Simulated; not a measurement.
# CsAs2: what a guessed cell relaxes into, part 2 of 2

Aim: relax a trial structure of CsAs2 and see where it ends.

DFT PBE, scalar-relativistic, plane waves, PAW. Earlier steps stand in the parts before.

### Step 4. Full relaxation

The end of the coarse run is made exact in the group found at a tolerance of 0.06 Å and reduced to its primitive cell.

The input, input.yaml:

```yaml
crystal:
  lattice:
    - [0.0, 3.8153839412, 3.8153839412]
    - [3.8153839412, 0.0, 3.8153839412]
    - [3.8153839412, 3.8153839412, 0.0]
  atoms:
    - { symbol: Cs, position: [0.0, 0.0, 0.0] }
    - { symbol: As, position: [0.25, 0.25, 0.25] }
    - { symbol: As, position: [0.75, 0.75, 0.75] }
basis:
  ecutwfc: 420
kpoints:
  mp_grid: { grid: [10, 10, 10] }
hamiltonian:
  xc: pbe
scf:
  occupations: { method: gaussian, width: 0.1 }
output:
  forces: true
  stress: true
  eigenvalues: true
relax:
  adjacent_minimum: "off"
  f_tol: 0.01
  max_steps: 80
  cell: { stress_tol: 0.05 }
```

Run with:

```sh
$ dft run input.yaml --threads 1 --pin off --max-ram 2048MiB --backend cpu --events-out ev --progress --plain --runs-dir out
```

The program printed:

```text
Warning: RAYON_NUM_THREADS=1 ignored (pool sized by the plan → 1); use --threads N
Engine: dft, x86_64-unknown-linux-gnu
Pseudopotentials: kind: paw
Pseudopotential: Cs, paw, valence charge 9, recommended cutoff 420 eV (normal), Cs.paw
Pseudopotential: As, paw, valence charge 15, recommended cutoff 420 eV (normal), As.paw
Functional definition: PBE
  parameter kappa = 0.804
  parameter beta = 0.06672455060314922
  exchange = pbe_x(kappa = kappa, mu = beta*pi^2/3)
  correlation = pbe_c(beta = beta)
Crystal: 3 atoms, lattice volume = 111.082 Å³
Basis set: ecut = 420 eV, 2109 PW (Γ), exchange–correlation on 80×80×80 points (8 copies of the dense FFT grid, shifted against one another)
Bands: 24, of which v1, the nominal top of the filled ones, is band 20 counted from 1 (19 counted from 0)
Symmetry: 48 space group operations
Space group: Fm-3m (ITA 225), of the structure as read, at distance tolerance 4.8e-5 Å
k-points: 47 of 1000
Non-local potential: Cs, projectors of the file, l = 0: 3, l = 1: 2, l = 2: 2, l = 3: 2
Non-local potential: As, projectors of the file, l = 0: 2, l = 1: 2, l = 2: 3, l = 3: 1
PAW form: soft (Blöchl's): semilocal exchange-correlation on the pseudo side does not see the compensation charge
PAW one-centre angular grid: Cs, 194 points (default); XC on 64 Gauss nodes
PAW one-centre angular grid: As, 590 points (default); XC on 64 Gauss nodes
Initial density: superposition of atomic densities (neutral atoms: chi_scale 0, normalization atom), corrected by the library's trained network
Initial wavefunctions: pseudopotential atomic-orbital guess
Functional: x = pbe(κ = 0.804, μ = 0.2195149727645171), c = pbe(β = 0.06672455060314922)
SCF iter   1: F=—  HF=-15379.973433 eV  |F-HF|=—  |Δ(HF+E_count)|=         —  Δρ=1.38e-3  dr2=2.94e-3  ethr=1.77e-3  ⟨swp⟩=6.3  Hψ=4995  notcnv=0
preconditioner: auto → LDOS  [metal: Δε(μ)=0.016 eV  Ē_g=8.152 eV  σ=0.100 eV  W_gap=0.09  n_scr=14 (ndim 8)  ℏωp=14.5 eV  f_vac=0.086  D(μ)=4.24/eV (n_scr^D=26)  β→1.0]
SCF iter   2: F=—  HF=-15379.973058 eV  |F-HF|=—  |Δ(HF+E_count)|=   3.75e-4  Δρ=3.45e-4  dr2=3.50e-4  ethr=7.53e-6  ⟨swp⟩=2.0  Hψ=1957  notcnv=0
SCF iter   3: F=—  HF=-15379.973003 eV  |F-HF|=—  |Δ(HF+E_count)|=   5.52e-5  Δρ=1.42e-4  dr2=2.78e-5  ethr=8.98e-7  ⟨swp⟩=2.0  Hψ=2049  notcnv=0
SCF iter   4: F=—  HF=-15379.972954 eV  |F-HF|=—  |Δ(HF+E_count)|=   4.83e-5  Δρ=5.90e-5  dr2=9.68e-6  ethr=7.13e-8  ⟨swp⟩=2.0  Hψ=2046  notcnv=0
SCF iter   5: F=—  HF=-15379.972949 eV  |F-HF|=—  |Δ(HF+E_count)|=   4.88e-6  Δρ=1.64e-5  dr2=5.95e-7  ethr=2.48e-8  ⟨swp⟩=2.0  Hψ=2046  notcnv=0
SCF iter   6: F=-15379.972949 eV  HF=-15379.972949 eV  |F-HF|=5.49e-9  |Δ(HF+E_count)|=   9.55e-8  Δρ=3.04e-6  dr2=1.82e-8  ethr=2.56e-10  ⟨swp⟩=7.1  Hψ=4934  notcnv=0
SCF 1 converged in 6 iterations: F = -15379.972949 eV  dr2 = 1.82e-8
relax step   1: F+E_penalty+E_count = -15379.97294943 eV  Δ(F+E_penalty+E_count) = +0.000e0 eV  max|allowed force component| = 9.155e-19 eV/Å  Δτ_max = 0.0000 Å  P = +0.268 GPa  Ω = 111.082 Å³  (6 SCF iters, dr2 threshold 1.00e-7 eV, accepted)
Crystal: 3 atoms, lattice volume = 111.975 Å³
Basis set: ecut = 420 eV, 2133 PW (Γ), exchange–correlation on 80×80×80 points (8 copies of the dense FFT grid, shifted against one another)
Initial density: handed on by an earlier stage of this run
Initial wavefunctions: those handed on with the density
iter 1 solved again at ethr=4.18e-8 eV; its pass at ethr=3.10e-3 eV (dr2=1.63e-5 eV) is discarded
SCF iter   1: F=—  HF=-15379.974007 eV  |F-HF|=—  |Δ(HF+E_count)|=         —  Δρ=1.19e-4  dr2=2.34e-5  ethr=4.18e-8  ⟨swp⟩=3.0  Hψ=6504  notcnv=0
preconditioner: auto → LDOS  [metal: Δε(μ)=0.001 eV  Ē_g=8.125 eV  σ=0.100 eV  W_gap=0.01  n_scr=14 (ndim 8)  ℏωp=14.5 eV  f_vac=0.090  D(μ)=4.28/eV (n_scr^D=26)  β→1.0]
SCF iter   2: F=—  HF=-15379.974000 eV  |F-HF|=—  |Δ(HF+E_count)|=   6.57e-6  Δρ=3.46e-5  dr2=2.10e-6  ethr=4.18e-8  ⟨swp⟩=2.0  Hψ=1536  notcnv=0
SCF iter   3: F=—  HF=-15379.974001 eV  |F-HF|=—  |Δ(HF+E_count)|=   6.25e-7  Δρ=1.20e-5  dr2=3.94e-7  ethr=5.38e-9  ⟨swp⟩=2.0  Hψ=2046  notcnv=0
SCF iter   4: F=-15379.974000 eV  HF=-15379.974000 eV  |F-HF|=1.25e-7  |Δ(HF+E_count)|=   1.22e-7  Δρ=4.39e-6  dr2=2.35e-8  ethr=4.62e-10  ⟨swp⟩=6.4  Hψ=5093  notcnv=0
SCF 2 converged in 4 iterations: F = -15379.974000 eV  dr2 = 2.35e-8
relax step   2: F+E_penalty+E_count = -15379.97400032 eV  Δ(F+E_penalty+E_count) = -1.051e-3 eV  max|allowed force component| = 5.782e-18 eV/Å  Δτ_max = 0.0000 Å  P = +0.127 GPa  Ω = 111.975 Å³  energy of the carried Pulay correction = -4.696e-5 eV  (4 SCF iters, dr2 threshold 1.80e-7 eV, accepted)
Crystal: 3 atoms, lattice volume = 112.786 Å³
Basis set: ecut = 420 eV, 2229 PW (Γ), exchange–correlation on 80×80×80 points (8 copies of the dense FFT grid, shifted against one another)
iter 1 solved again at ethr=3.90e-8 eV; its pass at ethr=3.10e-3 eV (dr2=1.52e-5 eV) is discarded
SCF iter   1: F=—  HF=-15379.974292 eV  |F-HF|=—  |Δ(HF+E_count)|=         —  Δρ=1.08e-4  dr2=2.07e-5  ethr=3.90e-8  ⟨swp⟩=3.0  Hψ=6470  notcnv=0
preconditioner: auto → LDOS  [metal: Δε(μ)=0.002 eV  Ē_g=8.113 eV  σ=0.100 eV  W_gap=0.01  n_scr=14 (ndim 8)  ℏωp=14.4 eV  f_vac=0.090  D(μ)=4.30/eV (n_scr^D=26)  β→1.0]
SCF iter   2: F=—  HF=-15379.974285 eV  |F-HF|=—  |Δ(HF+E_count)|=   6.18e-6  Δρ=3.31e-5  dr2=2.21e-6  ethr=3.90e-8  ⟨swp⟩=2.0  Hψ=1529  notcnv=0
SCF iter   3: F=—  HF=-15379.974286 eV  |F-HF|=—  |Δ(HF+E_count)|=   3.08e-7  Δρ=9.64e-6  dr2=2.54e-7  ethr=5.66e-9  ⟨swp⟩=2.0  Hψ=1449  notcnv=0
SCF iter   4: F=-15379.974286 eV  HF=-15379.974286 eV  |F-HF|=1.45e-9  |Δ(HF+E_count)|=   5.38e-8  Δρ=1.42e-6  dr2=3.59e-9  ethr=1.03e-10  ⟨swp⟩=6.0  Hψ=4475  notcnv=0
SCF 3 converged in 4 iterations: F = -15379.974286 eV  dr2 = 3.59e-9
relax step   3: F+E_penalty+E_count = -15379.97428561 eV  Δ(F+E_penalty+E_count) = -2.853e-4 eV  max|allowed force component| = 5.831e-18 eV/Å  Δτ_max = 0.0000 Å  P = +0.004 GPa  Ω = 112.786 Å³  energy of the carried Pulay correction = -8.924e-5 eV  (4 SCF iters, dr2 threshold 4.01e-8 eV, accepted)
Initial wavefunctions: pseudopotential atomic-orbital guess (no wavefunctions were taken with the density)
iter 1 solved again at ethr=2.43e-8 eV; its pass at ethr=3.10e-3 eV (dr2=9.49e-6 eV) is discarded
SCF iter   1: F=—  HF=-15379.974374 eV  |F-HF|=—  |Δ(HF+E_count)|=         —  Δρ=1.03e-5  dr2=1.31e-8  ethr=2.43e-8  ⟨swp⟩=3.2  Hψ=8019  notcnv=0
SCF iter   2: F=—  HF=-15379.974377 eV  |F-HF|=—  |Δ(HF+E_count)|=   3.02e-6  Δρ=2.60e-6  dr2=7.25e-9  ethr=3.37e-11  ⟨swp⟩=2.1  Hψ=2070  notcnv=0
SCF iter   3: F=—  HF=-15379.974377 eV  |F-HF|=—  |Δ(HF+E_count)|=   5.19e-8  Δρ=9.16e-7  dr2=3.70e-10  ethr=1.86e-11  ⟨swp⟩=2.0  Hψ=2063  notcnv=0
SCF iter   4: F=—  HF=-15379.974377 eV  |F-HF|=—  |Δ(HF+E_count)|=   2.13e-8  Δρ=1.71e-7  dr2=6.12e-11  ethr=1.00e-12  ⟨swp⟩=2.0  Hψ=2051  notcnv=0
SCF iter   5: F=-15379.974377 eV  HF=-15379.974377 eV  |F-HF|=1.82e-12  |Δ(HF+E_count)|=  1.40e-10  Δρ=3.60e-8  dr2=4.06e-12  ethr=1.00e-12  ⟨swp⟩=6.6  Hψ=5105  notcnv=0
SCF 4 converged in 5 iterations: F = -15379.974377 eV  dr2 = 4.06e-12
relax step   4: F+E_penalty+E_count = -15379.97437675 eV  Δ(F+E_penalty+E_count) = -9.113e-5 eV  max|allowed force component| = 7.903e-18 eV/Å  Δτ_max = 0.0000 Å  P = +0.004 GPa  Ω = 112.786 Å³  stress off target by 4.17e-3 GPa  SCF on the basis re-selected at this cell (its energy is not comparable with the rows above)  (5 SCF iters)
basis re-selected at this cell: Δ(F+E_penalty+E_count) = -9.113e-5 eV, ΔP = +0.001 GPa vs the last step (what re-selecting the basis moved, of the pressure what is left beyond the Pulay correction that the steps carried, after the strain that the cell walked since its last selection, with what the two solves' SCF thresholds leave and, on support functions, any second-order correction that the steps lacked; it is no measure of the basis error at this ecutwfc). This SCF's stress stands 4.17e-3 GPa from its target on what of the cell is left free (relax.cell.stress_tol is 5.00e-2 GPa) and its largest allowed force component is 7.90e-18 eV/Å (relax.f_tol is 1.00e-2 eV/Å): within both
SCF converged after 5 iterations
Free energy (F): -15379.974377 eV
Harris-Foulkes:  -15379.974377 eV  (|F-HF|=1.82e-12)
Internal energy: -15379.952888 eV  (E = F + TS)
E sigma→0 (E₀):  -15379.963632 eV
Entropy (-TS):   -0.021489 eV (-7.163 meV/atom)
Fermi energy:    4.905701 eV
--- Per-component energies (eV) ---
  E_band       = -651.736094
  E_kinetic    = 344.570630
  E_local      = -4540.651666  (includes V_loc(G=0)·N_el)
  E_nonlocal   = -1312.256130
  E_hartree    = 2345.059796
  E_xc         = -329.538949
  E_vxc        = -280.498941  (∫ρ·V_xc dr)
  E_paw        = -8734.821566  (= ΣΔE_a)
  E_vpaw       = 446.980514  (= ΣTr[D̂ρ^β])
  E_aug_tail   = 0.000015  (compensation charges beyond the density's cutoff)
  E_ewald      = -3152.315020
  E_smearing   = -0.021489  (= −TS)
  E_closure    = -0.000000  (closes the sum)
  Σ components = -15379.974377   (vs F -15379.974377, Δ=0.00e0)
--- Forces (eV/Å), atoms counted from 1 ---
  atom   1  Cs    -0.00000000     0.00000000     0.00000000
  atom   2  As     0.00000000     0.00000000     0.00000000
  atom   3  As     0.00000000    -0.00000000    -0.00000000
  max |Σ_I F_I| component: 4.48e-18 eV/Å
--- Stress (GPa, compression-positive) ---
        0.004170      -0.000000      -0.000000
       -0.000000       0.004170      -0.000000
       -0.000000       0.000000       0.004170
  P = ⅓ Tr σ = 0.0042 GPa (0.042 kbar)
--- Band table (eV; the first three rows and the last of 47) ---
  k-point 0: bands = ["-30.5968", "-30.5968", "-30.5968", "-30.5959", "-30.5959", "-30.5959", "-30.5941", "-30.5941", "-30.5912", "-30.5912", "-15.7952", "-5.2132", "-4.1120", "-2.8131", "-2.8131", "-2.8131", "3.2562", "3.2562", "3.2562", "5.8373", "5.8373", "5.8373", "9.4681", "9.4681"]
  k-point 1: bands = ["-30.5967", "-30.5967", "-30.5967", "-30.5959", "-30.5959", "-30.5959", "-30.5940", "-30.5940", "-30.5913", "-30.5913", "-15.7928", "-5.2442", "-4.1545", "-2.8219", "-2.8219", "-2.7510", "3.3109", "3.3109", "3.3971", "5.6650", "5.7429", "5.7429", "9.6463", "9.6463"]
  k-point 2: bands = ["-30.5967", "-30.5967", "-30.5967", "-30.5960", "-30.5960", "-30.5960", "-30.5938", "-30.5938", "-30.5915", "-30.5915", "-15.7863", "-5.3076", "-4.2931", "-2.8444", "-2.8444", "-2.5636", "3.4589", "3.4589", "3.7585", "5.2761", "5.5263", "5.5263", "10.0563", "10.0563"]
  k-point 46: bands = ["-30.5967", "-30.5965", "-30.5963", "-30.5963", "-30.5961", "-30.5960", "-30.5936", "-30.5933", "-30.5920", "-30.5917", "-15.7607", "-5.3188", "-5.0393", "-3.0371", "-2.4565", "-2.0826", "3.0438", "3.7157", "4.6031", "5.0068", "5.7230", "6.0759", "9.8911", "10.8932"]
--- Relaxed structure (3 steps of the walk, 3 accepted, 1 SCFs on fresh bases) ---
  F+E_penalty+E_count = -15379.97437675 eV   max|allowed force component| = 7.903e-18 eV/Å   (the final SCF, on the basis selected at the relaxed cell)
  cell:  # Å, volume = 112.7856 Å³
    - [4.788853559041714e-34, 3.8347866394965657, 3.8347866394965657]
    - [3.8347866394965657, 3.7737599118632966e-34, 3.8347866394965657]
    - [3.8347866394965657, 3.8347866394965657, -1.851053121325351e-34]
  atoms:
    - { symbol: Cs, position: [2.3223390704802176e-36, -7.755736141037705e-36, -1.993706183148111e-35] }
    - { symbol: As, position: [0.25, 0.25, 0.25] }
    - { symbol: As, position: [0.75, 0.75, 0.75] }
```

It took 18 s on 1 thread of Intel Xeon Platinum 8488C (Sapphire Rapids), shared host; peak memory 0.51 GiB.

The steps of the relaxation:

```csv
step,energy from step 1 (eV/cell),largest force component (eV/Å),pressure (GPa),volume (Å³)
1,0.0000,0.0000,0.27,111.08
2,-0.0011,0.0000,0.13,111.98
3,-0.0013,0.0000,0.00,112.79
4,-0.0014,0.0000,0.00,112.79
```

Step 1 is the start. Step 4 repeats the geometry before it on a plane-wave basis chosen anew for that cell, so its energy need not be comparable with the rows above.

Lengths and angles in the start's conventional setting:

|  | before | after | change |
| --- | --- | --- | --- |
| a (Å) | 7.631 | 7.670 | +0.5 % |
| b (Å) | 7.631 | 7.670 | +0.5 % |
| c (Å) | 7.631 | 7.670 | +0.5 % |
| volume (Å³/atom) | 37.03 | 37.60 | +1.5 % |
| shortest distance (Å) | 3.304 | 3.321 | +0.5 % |
| space group (0.01 Å) | Fm-3m | Fm-3m | same |

The run keeps the 48 symmetry operations of the start, so it could not have lowered the symmetry.

### Step 5. Changing settings: ecutwfc 700 eV

The input, input.yaml:

```yaml
crystal:
  lattice:
    - [0.0, 3.8347866395, 3.8347866395]
    - [3.8347866395, 0.0, 3.8347866395]
    - [3.8347866395, 3.8347866395, 0.0]
  atoms:
    - { symbol: Cs, position: [0.0, 0.0, 0.0] }
    - { symbol: As, position: [0.25, 0.25, 0.25] }
    - { symbol: As, position: [0.75, 0.75, 0.75] }
basis:
  ecutwfc: "700 eV"
kpoints:
  mp_grid: { grid: [10, 10, 10] }
hamiltonian:
  xc: pbe
scf:
  occupations: { method: gaussian, width: 0.1 }
output:
  forces: true
  eigenvalues: true
  stress: true
```

Run with:

```sh
$ dft run input.yaml --threads 1 --pin off --max-ram 2048MiB --backend cpu --events-out ev --progress --plain --runs-dir out
```

The program printed:

```text
Warning: RAYON_NUM_THREADS=1 ignored (pool sized by the plan → 1); use --threads N
[... 9 set-up lines as earlier in the session ...]
Crystal: 3 atoms, lattice volume = 112.786 Å³
Basis set: ecut = 700 eV, 4693 PW (Γ), exchange–correlation on 96×96×96 points (8 copies of the dense FFT grid, shifted against one another)
Bands: 24, of which v1, the nominal top of the filled ones, is band 20 counted from 1 (19 counted from 0)
[... 2 set-up lines as earlier in the session ...]
k-points: 47 of 1000
[... 8 set-up lines as earlier in the session ...]
SCF iter   1: F=—  HF=-15379.976204 eV  |F-HF|=—  |Δ(HF+E_count)|=         —  Δρ=1.38e-3  dr2=2.81e-3  ethr=1.77e-3  ⟨swp⟩=6.4  Hψ=5061  notcnv=0
preconditioner: auto → LDOS  [metal: Δε(μ)=0.004 eV  Ē_g=8.127 eV  σ=0.100 eV  W_gap=0.02  n_scr=14 (ndim 8)  ℏωp=14.4 eV  f_vac=0.087  D(μ)=4.29/eV (n_scr^D=26)  β→1.0]
SCF iter   2: F=—  HF=-15379.975880 eV  |F-HF|=—  |Δ(HF+E_count)|=   3.24e-4  Δρ=3.32e-4  dr2=3.18e-4  ethr=7.20e-6  ⟨swp⟩=2.0  Hψ=1954  notcnv=0
SCF iter   3: F=—  HF=-15379.975837 eV  |F-HF|=—  |Δ(HF+E_count)|=   4.35e-5  Δρ=1.18e-4  dr2=2.15e-5  ethr=8.16e-7  ⟨swp⟩=2.0  Hψ=2049  notcnv=0
SCF iter   4: F=—  HF=-15379.975794 eV  |F-HF|=—  |Δ(HF+E_count)|=   4.30e-5  Δρ=5.50e-5  dr2=8.44e-6  ethr=5.51e-8  ⟨swp⟩=2.0  Hψ=2046  notcnv=0
SCF iter   5: F=—  HF=-15379.975789 eV  |F-HF|=—  |Δ(HF+E_count)|=   5.09e-6  Δρ=1.93e-5  dr2=1.00e-6  ethr=2.17e-8  ⟨swp⟩=2.0  Hψ=2043  notcnv=0
SCF iter   6: F=-15379.975788 eV  HF=-15379.975789 eV  |F-HF|=4.30e-8  |Δ(HF+E_count)|=   3.53e-7  Δρ=4.05e-6  dr2=4.10e-8  ethr=2.56e-10  ⟨swp⟩=4.5  Hψ=5452  notcnv=0
SCF 1 converged in 6 iterations: F = -15379.975788 eV  dr2 = 4.10e-8
SCF converged after 6 iterations
Free energy (F): -15379.975788 eV
Harris-Foulkes:  -15379.975789 eV  (|F-HF|=4.30e-8)
Internal energy: -15379.954300 eV  (E = F + TS)
E sigma→0 (E₀):  -15379.965044 eV
Entropy (-TS):   -0.021488 eV (-7.163 meV/atom)
Fermi energy:    4.905745 eV
--- Per-component energies (eV) ---
  E_band       = -651.798457
  E_kinetic    = 344.525416
  E_local      = -4540.727864  (includes V_loc(G=0)·N_el)
  E_nonlocal   = -1312.076309
  E_hartree    = 2345.147980
  E_xc         = -329.527661
  E_vxc        = -280.485370  (∫ρ·V_xc dr)
  E_paw        = -8734.980837  (= ΣΔE_a)
  E_vpaw       = 446.657660  (= ΣTr[D̂ρ^β])
  E_aug_tail   = -0.000006  (compensation charges beyond the density's cutoff)
  E_ewald      = -3152.315020
  E_smearing   = -0.021488  (= −TS)
  E_closure    = 0.000000  (closes the sum)
  Σ components = -15379.975788   (vs F -15379.975788, Δ=0.00e0)
--- Forces (eV/Å), atoms counted from 1 ---
  atom   1  Cs    -0.00000000     0.00000000     0.00000000
  atom   2  As     0.00000000    -0.00000000     0.00000000
  atom   3  As     0.00000000    -0.00000000    -0.00000000
  max |Σ_I F_I| component: 2.31e-18 eV/Å
--- Stress (GPa, compression-positive) ---
        0.004061       0.000000      -0.000000
       -0.000000       0.004061       0.000000
        0.000000       0.000000       0.004061
  P = ⅓ Tr σ = 0.0041 GPa (0.041 kbar)
--- Band table (eV; the first three rows and the last of 47) ---
  k-point 0: bands = ["-30.5998", "-30.5998", "-30.5998", "-30.5990", "-30.5990", "-30.5990", "-30.5971", "-30.5971", "-30.5943", "-30.5943", "-15.7955", "-5.2131", "-4.1118", "-2.8133", "-2.8133", "-2.8133", "3.2562", "3.2562", "3.2562", "5.8374", "5.8374", "5.8374", "9.4677", "9.4677"]
  k-point 1: bands = ["-30.5998", "-30.5998", "-30.5998", "-30.5990", "-30.5990", "-30.5990", "-30.5970", "-30.5970", "-30.5944", "-30.5944", "-15.7930", "-5.2440", "-4.1543", "-2.8221", "-2.8221", "-2.7512", "3.3109", "3.3109", "3.3972", "5.6651", "5.7430", "5.7430", "9.6460", "9.6460"]
  k-point 2: bands = ["-30.5998", "-30.5997", "-30.5997", "-30.5991", "-30.5990", "-30.5990", "-30.5968", "-30.5968", "-30.5946", "-30.5946", "-15.7866", "-5.3074", "-4.2929", "-2.8446", "-2.8446", "-2.5638", "3.4589", "3.4589", "3.7585", "5.2762", "5.5264", "5.5264", "10.0560", "10.0560"]
  k-point 46: bands = ["-30.5997", "-30.5996", "-30.5994", "-30.5994", "-30.5992", "-30.5991", "-30.5966", "-30.5964", "-30.5951", "-30.5948", "-15.7610", "-5.3187", "-5.0392", "-3.0373", "-2.4567", "-2.0828", "3.0438", "3.7157", "4.6032", "5.0069", "5.7231", "6.0760", "9.8909", "10.8930"]
```

It took 8.5 s on 1 thread of Intel Xeon Platinum 8488C (Sapphire Rapids), shared host; peak memory 0.61 GiB.

```csv
run,ending,energy change,pressure (GPa),gap (eV),force (eV/Å),cycles,time
step 4,converged,0,0.0,0.00,0.00,-,18 s
variant,converged,-0.5 meV/atom,0.0,0.00,0.00,6,8.5 s
```

Changing the cutoff leaves the energy as it was (-0.5 meV/atom).

### Step 6. Results

This closing draws on all 2 parts. Changes of volume or cell count from the first structure of part 1.

```
                              quantity                                                                      value
symmetry at the end (tolerance 0.05 Å)                                                space group Fm-3m (No. 225)
                     conventional cell  a = 7.670 Å, b = 7.670 Å, c = 7.670 Å, α = 90.00°, β = 90.00°, γ = 90.00°
                                volume                                                              37.60 Å³/atom
              energy over the elements                                                              +1.02 eV/atom
                       gap on the mesh                                                               none (metal)
```

What this shows: The space group Fm-3m (No. 225) is kept, and the volume per atom grows by 16.0 % from the first guess. With a positive formation energy it can't be a ground state. No finished test with a distortion of lower symmetry is shown, so the end may be a saddle point.
